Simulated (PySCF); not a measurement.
**C3H8GeN2: runs on many settings**

Aim: see how C3H8GeN2 (`C[N](C)[GeH2][C]#N`) answers to the choice of functional, basis, grid and SCF options.

Programs: PySCF 2.14.0, with density-fitted response routines of our own. Each step states its level of theory. These are calculated values for one molecule in the gas phase, unless marked as measured. Atoms count from 0, in the outputs and in this text.

## (1) The molecule as given

14 atoms, charge 0, multiplicity 1; geometry from: GFN2-xTB.

Bonds of the start (Å): C0–N1 1.45, N1–C2 1.45, N1–Ge3 1.81, Ge3–C4 1.94, C4–N5 1.15, C0–H6 1.09, C0–H7 1.09, C0–H8 1.10, C2–H9 1.09, C2–H10 1.09, C2–H11 1.10, Ge3–H12 1.50, Ge3–H13 1.50.

## (2) NMR shieldings: PBE0/pcSseg-1

The job: settings as JSON, then the geometry in Å.

```
{"job": {"kind": "nmr", "xc": "PBE0", "basis": "pcSseg-1"}, "charge": 0, "multiplicity": 1}
C     -0.678942    -1.360114    -0.570620
N     -0.519068     0.050438    -0.285121
C     -1.301548     0.468962     0.859126
Ge     1.048974     0.879413    -0.667371
C      2.540604     0.449680     0.491923
N      3.382865     0.157393     1.210933
H     -1.733566    -1.576388    -0.761078
H     -0.104530    -1.616211    -1.461189
H     -0.342809    -1.996926     0.256953
H     -2.360378     0.276944     0.665247
H     -1.164969     1.538575     1.021420
H     -1.020712    -0.062163     1.776804
H      1.446181     0.439272    -2.044156
H      0.807220     2.350653    -0.515037
```

With the program's defaults for keys left out, this is: GIAO PBE0/pcSseg-1 NMR shielding, non-relativistic, gas phase.

Launch:

```console
$ OMP_NUM_THREADS=1 python probes_run.py task.json out
```

One launch serves the whole session: the jobs run in the order shown.

Standard output:

```text
coarse grid: 52976 points
cycle   1  E = -2304.7383699959  dE = -1.294e-01  |g| = 9.679e-01  |ddm| = 3.434e+00
cycle   2  E = -2304.5671438637  dE =  1.712e-01  |g| = 1.293e+00  |ddm| = 1.255e+00
cycle   3  E = -2304.7990057692  dE = -2.319e-01  |g| = 4.028e-01  |ddm| = 9.492e-01
cycle   4  E = -2304.8323068810  dE = -3.330e-02  |g| = 8.914e-02  |ddm| = 2.438e-01
cycle   5  E = -2304.8334688509  dE = -1.162e-03  |g| = 3.130e-02  |ddm| = 6.693e-02
cycle   6  E = -2304.8336751019  dE = -2.063e-04  |g| = 5.721e-03  |ddm| = 2.851e-02
cycle   7  E = -2304.8336812365  dE = -6.135e-06  |g| = 9.521e-04  |ddm| = 5.769e-03
final grid: 111624 points
cycle   8  E = -2304.8336623073  dE = -8.878e-08  |g| = 7.906e-04  |ddm| = 1.916e-03
cycle   9  E = -2304.8336622878  dE =  1.943e-08  |g| = 8.828e-04  |ddm| = 1.434e-03
cycle  10  E = -2304.8336624388  dE = -1.510e-07  |g| = 2.566e-04  |ddm| = 6.894e-04
cycle  11  E = -2304.8336624528  dE = -1.398e-08  |g| = 5.721e-05  |ddm| = 1.775e-04
cycle  12  E = -2304.8336624534  dE = -6.057e-10  |g| = 9.895e-06  |ddm| = 3.278e-05
converged SCF energy = -2304.8336624534

GIAO shielding tensors (ppm)
atom      isotropic    diamagn.    paramagn.     s11        s22        s33       span
  0 C      142.859     245.901    -103.041    120.084    123.268    185.227     65.143
  1 N      238.153     328.465     -90.311    211.950    241.529    260.982     49.032
  2 C      142.694     245.873    -103.179    120.063    122.812    185.206     65.142
  3 Ge    1444.274    2756.294   -1312.021   1315.867   1373.815   1643.139    327.272
  4 C       65.069     264.374    -199.305    -48.973    -46.580    290.760    339.733
  5 N      -91.628     338.202    -429.829   -288.430   -287.786    301.333    589.763
  6 H       29.033      29.708      -0.675     24.595     26.240     36.264     11.669
  7 H       28.840      30.465      -1.624     23.851     27.234     35.436     11.586
  8 H       28.928      30.664      -1.736     24.307     27.028     35.450     11.142
  9 H       29.013      29.687      -0.674     24.534     26.245     36.261     11.726
 10 H       28.835      30.456      -1.621     23.832     27.259     35.414     11.582
 11 H       28.943      30.650      -1.708     24.370     26.987     35.470     11.100
 12 H       27.058      28.531      -1.472     20.341     22.560     38.274     17.933
 13 H       27.068      28.546      -1.478     20.367     22.571     38.264     17.897
```

Wall time 40 s (1 thread of Intel Xeon Platinum 8259CL at 2.50GHz, shared host); peak memory 0.72 GiB.

The references, computed at this level on geometries of the same kind, shield at (ppm): 1H TMS 31.72, 13C TMS 186.9, 15N NH3 267.7, 73Ge GeMe4 1331. Their shielding less the atom's gives the shift. The references are single molecules in the gas phase, so shifts against H2O, NH3, PH3, H3PO4 or CFCl3 are not on the usual liquid scales and can be off by tens of ppm. Atoms listed in one row are averaged.

```
                   atoms                              environment  σ (ppm)  δ (ppm)
                      C4                           nitrile carbon     65.1    121.9
                  C0, C2                methyl carbon bonded to N    142.8     44.1
                H12, H13   hydrogen on a germanium bonded to C, N    27.06     4.65
H6, H7, H8, H9, H10, H11  hydrogen on a methyl carbon bonded to N    28.93     2.78
                      N5                         nitrile nitrogen    -91.6    359.4
                      N1               nitrogen bonded to 2 C, Ge    238.2     29.6
                     Ge3            germanium bonded to C, N, 2 H     1444     -113
```

The run also stored atomic charges by several schemes (e):

```
 atoms  Mulliken    IAO  Hirshfeld  ESP fit
C0, C2     -0.07  -0.30      -0.07    -0.50
    N1     -0.86  -0.46      -0.17    -0.08
   Ge3      0.71   0.76       0.43     0.20
    C4     -0.21  -0.16      -0.05     0.27
    N5     -0.23  -0.21      -0.21    -0.43
```

Mayer bond orders: C0–N1 0.95, N1–C2 0.95, N1–Ge3 0.92, Ge3–C4 0.72, C4–N5 2.97.

Orbitals, density, ELF and potential are computed afterwards from the orbital file.

Frontier orbitals at PBE0/pcSseg-1, with the share of their density that lies nearest to each atom:

```csv
orbital,energy (eV),lies on
HOMO,-6.85,"N1 63 %; H8, H11 about 7 % each"
LUMO,-0.46,C4 24 %; N5 22 %; Ge3 15 %
```

ELF in a plane through or near 6 of the atoms.

Values, 10 rows by 14 columns:
```
0.00 0.00 0.00 0.00 0.00 0.00 0.00 0.00 0.00 0.00 0.00 0.00 0.00 0.00
0.00 0.00 0.00 0.00 0.00 0.00 0.00 0.02 0.03 0.00 0.00 0.00 0.00 0.00
0.00 0.00 0.00 0.00 0.00 0.01 0.02 0.99 0.94 0.03 0.01 0.00 0.00 0.00
0.00 0.00 0.00 0.01 0.03 0.19 0.02 0.95 0.87 0.92 0.98 0.09 0.00 0.00
0.00 0.00 0.10 0.40 0.47 0.19 0.31 0.61 0.66 0.95 0.96 0.07 0.00 0.00
0.00 0.00 0.17 0.60 0.78 0.18 0.32 0.58 0.70 0.18 0.13 0.01 0.00 0.00
0.00 0.00 0.03 0.14 0.14 0.26 0.08 0.40 0.26 1.00 0.99 0.19 0.00 0.00
0.00 0.00 0.00 0.00 0.01 0.06 0.05 1.00 0.94 0.42 0.65 0.01 0.00 0.00
0.00 0.00 0.00 0.00 0.00 0.00 0.01 0.72 0.45 0.01 0.00 0.00 0.00 0.00
0.00 0.00 0.00 0.00 0.00 0.00 0.00 0.00 0.00 0.00 0.00 0.00 0.00 0.00
```
The map spans 11.5 Å across and 9.4 Å up, centred on the molecule. Atoms in the plane (x, y in Å): C0 (1.1, -1.2), N1 (0.5, 0.0), H6 (2.1, -1.2), H7 (0.6, -2.1), H9 (2.2, 1.2), H10 (0.6, 2.1).

log10 of the density (e/Å³) in the same plane.

Ten even steps from '0' (-4.0) to '9' (0.7):
```
0000000000000000000000000000
0000000000000000000000000000
0000000000001223221000000000
0000000001112344433210000000
0000001122233566654322000000
0000012334444678876543200000
0000223445555689887754310000
0002345556666678999865310000
0012456677777788888765310000
0013456778888899876654210000
0013456778887899876554210000
0012456677777788888765310000
0002345556666678999865310000
0000233444555689887754310000
0000012233444678876543200000
0000000122223566654322000000
0000000001112344432210000000
0000000000001223221000000000
0000000000000000000000000000
0000000000000000000000000000
```
The map spans 11.5 Å across and 9.4 Å up, centred on the molecule. Atoms in the plane (x, y in Å): C0 (1.1, -1.2), N1 (0.5, 0.0), H6 (2.1, -1.2), H7 (0.6, -2.1), H9 (2.2, 1.2), H10 (0.6, 2.1).

On the surface of density 0.002 e/bohr³ the electrostatic potential runs from -1.79 V near N5 to 1.39 V near H12.

## (3) Ultraviolet spectrum: PBE0/def2-SVPD

Same as in step 2 but for these lines:

```diff
@@ -1,2 +1,2 @@
-{"job": {"kind": "nmr", "xc": "PBE0", "basis": "pcSseg-1"}, "charge": 0, "multiplicity": 1}
+{"job": {"kind": "uv", "xc": "PBE0", "basis": "def2-SVPD", "nstates": 6, "ntriplets": 2}, "charge": 0, "multiplicity": 1}
 C     -0.678942    -1.360114    -0.570620
```

With the program's defaults for keys left out, this is: TDDFT PBE0/def2-SVPD, vertical, gas phase, core orbitals frozen in the response.

Standard output:

```text
coarse grid: 52976 points
cycle   1  E = -2304.5964698388  dE = -1.070e-01  |g| = 5.806e-01  |ddm| = 4.895e+00
cycle   2  E = -2304.4518873452  dE =  1.446e-01  |g| = 1.008e+00  |ddm| = 2.135e+00
cycle   3  E = -2304.6519261479  dE = -2.000e-01  |g| = 2.223e-01  |ddm| = 1.314e+00
cycle   4  E = -2304.6615895454  dE = -9.663e-03  |g| = 4.483e-02  |ddm| = 2.242e-01
cycle   5  E = -2304.6618917645  dE = -3.022e-04  |g| = 2.297e-02  |ddm| = 6.236e-02
cycle   6  E = -2304.6620081668  dE = -1.164e-04  |g| = 3.557e-03  |ddm| = 2.674e-02
cycle   7  E = -2304.6620108157  dE = -2.649e-06  |g| = 5.048e-04  |ddm| = 7.073e-03
final grid: 111624 points
cycle   8  E = -2304.6619933803  dE = -7.169e-08  |g| = 4.580e-04  |ddm| = 6.197e-03
cycle   9  E = -2304.6619933803  dE =  2.865e-11  |g| = 4.775e-04  |ddm| = 1.335e-03
cycle  10  E = -2304.6619934296  dE = -4.928e-08  |g| = 1.030e-04  |ddm| = 6.437e-04
cycle  11  E = -2304.6619934319  dE = -2.293e-09  |g| = 2.415e-05  |ddm| = 1.049e-04
cycle  12  E = -2304.6619934320  dE = -1.337e-10  |g| = 5.185e-06  |ddm| = 3.267e-05
converged SCF energy = -2304.6619934320

Static polarisability (au): isotropic 76.766, principal 69.814 71.863 88.622

Singlet excitations
state   eV       nm        f      main configurations
  1   5.0533    245.4   0.02503   H->L 0.98
  2   5.7397    216.0   0.00032   H->L+1 0.99
  3   6.0096    206.3   0.02240   H->L+2 0.98
  4   6.7232    184.4   0.03464   H->L+3 0.98
  5   6.9268    179.0   0.01425   H->L+4 0.96
  6   7.1381    173.7   0.00062   H-1->L 0.79

Triplet excitations (Tamm-Dancoff, eV): 4.6552 5.6259
```

It took 46 s on 1 thread of Intel Xeon Platinum 8259CL at 2.50GHz, shared host; peak memory 0.84 GiB.

The orbitals next to the gap, with their largest atomic shares:

| orbital | eV | atoms |
| --- | --- | --- |
| HOMO−3 | -10.17 | N5 68 %, C4 19 %, Ge3 5 % |
| HOMO−2 | -9.70 | N5 34 %, C4 26 %, N1 10 % |
| HOMO−1 | -9.63 | N5 38 %, C4 31 %, Ge3 13 % |
| HOMO | -6.89 | N1 56 %, C2 9 %, C0 9 % |
| LUMO | -0.59 | Ge3 27 %, C4 22 %, N5 20 % |
| LUMO+1 | 0.01 | N5 30 %, C4 28 %, Ge3 25 % |
| LUMO+2 | 0.20 | Ge3 36 %, C4 12 %, H13 10 % |

With each of the 6 states as a Gaussian band of 0.4 eV half-width at 1/e, the curve within the window shown has maxima at 246 nm (ε 1,000), 203 nm (ε 1,000), 183 nm (ε 1,900) L/(mol cm). Beyond the last state computed it falls off for lack of states. The curve at chosen wavelengths:

```json
{"nm": "167", "ε (L/mol/cm)": "184"}
{"nm": "171", "ε (L/mol/cm)": "532"}
{"nm": "176", "ε (L/mol/cm)": "1243"}
{"nm": "180", "ε (L/mol/cm)": "1752"}
{"nm": "185", "ε (L/mol/cm)": "1885"}
{"nm": "189", "ε (L/mol/cm)": "1605"}
{"nm": "194", "ε (L/mol/cm)": "1186"}
{"nm": "198", "ε (L/mol/cm)": "1025"}
{"nm": "203", "ε (L/mol/cm)": "1001"}
{"nm": "207", "ε (L/mol/cm)": "974"}
{"nm": "211", "ε (L/mol/cm)": "866"}
{"nm": "216", "ε (L/mol/cm)": "658"}
{"nm": "220", "ε (L/mol/cm)": "521"}
{"nm": "225", "ε (L/mol/cm)": "473"}
{"nm": "229", "ε (L/mol/cm)": "546"}
{"nm": "234", "ε (L/mol/cm)": "726"}
{"nm": "238", "ε (L/mol/cm)": "879"}
{"nm": "242", "ε (L/mol/cm)": "985"}
{"nm": "247", "ε (L/mol/cm)": "1011"}
{"nm": "251", "ε (L/mol/cm)": "944"}
{"nm": "256", "ε (L/mol/cm)": "781"}
{"nm": "260", "ε (L/mol/cm)": "623"}
{"nm": "265", "ε (L/mol/cm)": "432"}
{"nm": "269", "ε (L/mol/cm)": "304"}
{"nm": "274", "ε (L/mol/cm)": "183"}
{"nm": "278", "ε (L/mol/cm)": "116"}
```

Leading natural transition orbitals of singlet state 4: the hole lies on N1 63 %; H8, H11 about 7 % each; the particle on H12, H13 about 26 % each; Ge3 9 %; C4 8 %.

Leading natural transition orbitals of singlet state 1: the hole lies on N1 63 %; H8, H11 about 7 % each; the particle on C4 20 %; N5 17 %; Ge3 14 %.

Further results of this job:

```csv
property,computed
dipole moment (D),3.83
polarisability (Å³),11.38
HOMO–LUMO gap (eV),6.30
−ε(HOMO) (eV),6.89
```

(Part 1 of 2 ends here.)
